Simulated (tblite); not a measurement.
# AlNH3BrO (SMILES [NH2][Al]([OH])[Br]): GFN2-xTB

What is the energy difference between two shapes of AlNH3BrO at GFN2-xTB? 

The calculation is run with tblite 0.8.0.

29 further runs of the same task are left out: 29 set aside as unsound or not needed.

## (1) The molecule

The species is AlNH3BrO (7 atoms), meant as a singlet with charge 0. SMILES: `[NH2][Al]([OH])[Br]`. Geometry: optimised at GFN2-xTB. This is one conformer, not always the lowest.

Bond lengths: N1–Al2 1.771 Å, Al2–O3 1.636 Å, Al2–Br4 2.248 Å, N1–H5 1.009 Å, N1–H6 1.010 Å, O3–H7 0.945 Å. Angles: N1–Al2–O3 124.7°, N1–Al2–Br4 117.2°, O3–Al2–Br4 118.1°, Al2–N1–H5 124.9°, Al2–N1–H6 125.7°, Al2–O3–H7 178.4°, H5–N1–H6 109.4°.

## (2) Vibrational wavenumbers at GFN2-xTB

Input file molecule.xyz:

```xyz
7

N     -0.565770     1.213534     0.079612
Al    -0.054081    -0.467796    -0.136082
O      1.427351    -1.046979     0.246939
Br    -1.559120    -1.897114    -1.000103
H      0.012587     1.949651     0.455544
H     -1.474828     1.586924    -0.151343
H      2.275162    -1.406119     0.459833
```

Input file script.py:

```python
import json
import numpy as np
from tblite.interface import Calculator
from tblite.interface import symbols_to_numbers
from ase.data import atomic_masses

symbols = list(map(str, np.loadtxt("molecule.xyz", skiprows=2, usecols=0, dtype=str, ndmin=1)))
numbers = np.array(symbols_to_numbers(symbols))
positions = np.loadtxt("molecule.xyz", skiprows=2, usecols=(1, 2, 3), ndmin=2) / 0.529177210903

tb = Calculator("GFN2-xTB", numbers, positions, charge=0, uhf=0)
tb.set("verbosity", 0)
tb.set("accuracy", 0.01)
wfn = tb.singlepoint()
h = 0.005  # bohr
n = positions.size
H, D = np.zeros((n, n)), np.zeros((n, 3))
for a in range(n):
    g, d = [], []
    for sign in (1, -1):
        x = positions.ravel().copy()
        x[a] += sign * h
        tb.update(x.reshape(-1, 3))
        y = tb.singlepoint()
        g.append(y.get('gradient').ravel())
        d.append(y.get('dipole'))
    H[a], D[a] = (g[0] - g[1]) / (2 * h), (d[0] - d[1]) / (2 * h)
mass = np.repeat(atomic_masses[numbers], 3)
H = (H + H.T) / 2 / np.sqrt(np.outer(mass, mass))
# project out translations and rotations
com = positions - atomic_masses[numbers] @ positions / atomic_masses[numbers].sum()
T = [np.tile(v, len(numbers)) for v in np.eye(3)] + [np.cross(com, v).ravel() for v in np.eye(3)]
U, sv, _ = np.linalg.svd((np.array(T) * np.sqrt(mass)).T)
Q = U[:, (sv > 1e-3 * sv.max()).sum():]
w, V = np.linalg.eigh(Q.T @ H @ Q)
freq = np.sign(w) * np.sqrt(np.abs(w)) * 5140.487
inten = (((Q @ V).T / np.sqrt(mass)) @ D) ** 2
inten = inten.sum(axis=1) * 974.88
print(f"E = {wfn.get('energy'):.8f} Eh, max gradient {np.abs(wfn.get('gradient')).max():.2e} Eh/bohr")
print("mode   frequency/cm^-1   IR/(km/mol)")
for i, (v, s) in enumerate(zip(freq, inten), 1):
    print(f"{i:4d} {v:14.2f} {s:14.3f}")
zpe = freq[freq > 0].sum() / 2 / 219474.63
print(f"imaginary modes: {(freq < -10).sum()}, zero-point energy {zpe:.6f} Eh = {zpe * 27.211386:.4f} eV")
out = {k: np.asarray(wfn.get(k)).tolist() for k in ("energy", "gradient", "charges", "dipole", "orbital-energies", "orbital-occupations")}
out.update(symbols=symbols, positions=(positions * 0.529177210903).tolist(), frequencies=freq.tolist(), intensities=inten.tolist(), zpe=zpe)
json.dump(out, open("results.json", "w"))
```

Run with:

```console
python script.py
```

Standard output:

```text
E = -13.82549774 Eh, max gradient 1.39e-05 Eh/bohr
mode   frequency/cm^-1   IR/(km/mol)
   1         130.83          6.452
   2         155.09         15.690
   3         229.15         21.677
   4         264.80          3.148
   5         326.87         76.820
   6         361.40        115.526
   7         408.66          7.675
   8         432.94        159.601
   9         534.58        121.121
  10         773.86        112.549
  11         947.00        159.551
  12        1467.56         45.487
  13        3445.32          4.326
  14        3468.40          0.692
  15        3791.74         43.061
imaginary modes: 0, zero-point energy 0.038132 Eh = 1.0376 eV
```

It took 0.93 s on 1 thread of Intel Xeon at 2.50GHz (Skylake/Cascade Lake), shared host.

## (3) The distorted shape: energy and gradient at GFN2-xTB

Input file script.py:

```python
"""GFN2-xTB energy and gradient with ASE"""
import json
import numpy as np
from ase import Atoms
from ase.units import Bohr
from tblite.ase import TBLite
from ase.units import Hartree
from ase.units import Debye

system = Atoms(["N", "Al", "O", "Br", "H", "H", "H"], positions=Bohr * np.array([
    [-2.283320, 2.814964, -0.152987],
    [-1.590736, -0.388877, -0.663024],
    [2.615003, -2.428676, 0.333348],
    [-4.610329, -2.873300, -2.306707],
    [-1.093549, 4.110561, 0.569078],
    [-3.967255, 3.600713, -0.559089],
    [4.036266, -1.563937, 1.032546],
]))
start = system.get_positions()

system.calc = TBLite(method="GFN2-xTB", charge=0, accuracy=0.1, spin_polarization=1.0)
print(f"Potential energy: {system.get_potential_energy() / Hartree:.6f} Eh")
print(f"Dipole: {np.linalg.norm(system.get_dipole_moment()) / Debye:.4f} D")
print("Charges:", np.round(system.get_charges(), 4))
print("Forces (eV/angstrom):")
for a, F in zip(system, system.get_forces()):
    print(f"{a.symbol:<2} {F[0]:11.6f} {F[1]:11.6f} {F[2]:11.6f}")
json.dump(dict(energy=system.get_potential_energy(), forces=system.get_forces().tolist(), dipole=system.get_dipole_moment().tolist(), charges=system.get_charges().tolist(),
               symbols=system.get_chemical_symbols(), start=start.tolist(), final=system.positions.tolist()), open("results.json", "w"))
```

Run with:

```console
python script.py
```

Standard output:

```text
------------------------------------------------------------
  cycle        total energy    energy error   density error
------------------------------------------------------------
      1     -13.25564631119  -1.3343062E+01   3.0337771E-01
      2     -13.65008992679  -3.9444362E-01   3.5778877E-01
      3     -13.69493265110  -4.4842724E-02   2.8812894E-01
      4     -13.56026982032   1.3466283E-01   1.7704937E-01
      5     -13.69329632716  -1.3302651E-01   1.0102812E-01
      6     -13.70948069307  -1.6184366E-02   3.6303744E-02
      7     -13.71168440266  -2.2037096E-03   1.6727475E-02
      8     -13.71177689505  -9.2492395E-05   1.2823448E-02
      9     -13.71127183135   5.0506370E-04   1.6510573E-02
     10     -13.71175919383  -4.8736248E-04   6.9540132E-03
     11     -13.71218940190  -4.3020806E-04   3.0522214E-03
     12     -13.71227638840  -8.6986503E-05   7.5119621E-04
     13     -13.71227716890  -7.8049497E-07   2.5505886E-04
     14     -13.71227720766  -3.8765890E-08   1.3590448E-04
     15     -13.71227723814  -3.0481184E-08   7.4973405E-05
     16     -13.71227722669   1.1452942E-08   6.5511036E-05
     17     -13.71227724713  -2.0441041E-08   7.7581819E-06
     18     -13.71227724672   4.1102766E-10   7.8152573E-06
     19     -13.71227724716  -4.4053472E-10   1.5730276E-06
------------------------------------------------------------

 total:                                   0.019 sec
Potential energy: -13.712277 Eh
Dipole: 5.7377 D
Charges: [-0.4077  0.4552 -0.586  -0.1052  0.1911  0.1995  0.2531]
Forces (eV/angstrom):
N     0.156278   -0.037001    0.046114
Al    3.127915   -1.608979    0.719008
O    -3.114972    1.168855   -0.818055
Br    0.234027   -0.116113    0.054937
H     0.038038    0.171796    0.053784
H    -0.132260    0.183571   -0.003253
H    -0.309026    0.237872   -0.052534
```

Run time: 0.45 s. Hardware: 1 thread of Intel Xeon at 2.50GHz (Skylake/Cascade Lake), shared host.

## (4) Results

Level: GFN2-xTB.

| quantity | value |
| --- | --- |
| first shape: total energy | -13.82550 Eh |
| first shape: dipole moment | 5.42 D |
| first shape: HOMO energy | -10.85 eV |
| first shape: LUMO energy | -6.79 eV |
| first shape: HOMO–LUMO gap | 4.06 eV |
| first shape: largest force on an atom | 0.001 eV/Å |
| first shape: lowest harmonic wavenumber | 131 cm⁻¹ |
| first shape: highest harmonic wavenumber | 3792 cm⁻¹ |
| first shape: zero-point energy | 100.1 kJ/mol |
| distorted shape: total energy | -13.71228 Eh |
| distorted shape: dipole moment | 5.74 D |
| distorted shape: largest force on an atom | 3.590 eV/Å |
| energy change with the atoms displaced | 3.081 eV |

In words: With the atoms displaced the energy rises by 3.08 eV (71 kcal/mol). All 15 modes (first shape) are real, so the shape is a minimum at this level. Mulliken charges (distorted shape) run from -0.59 on O3 to +0.46 on Al2.
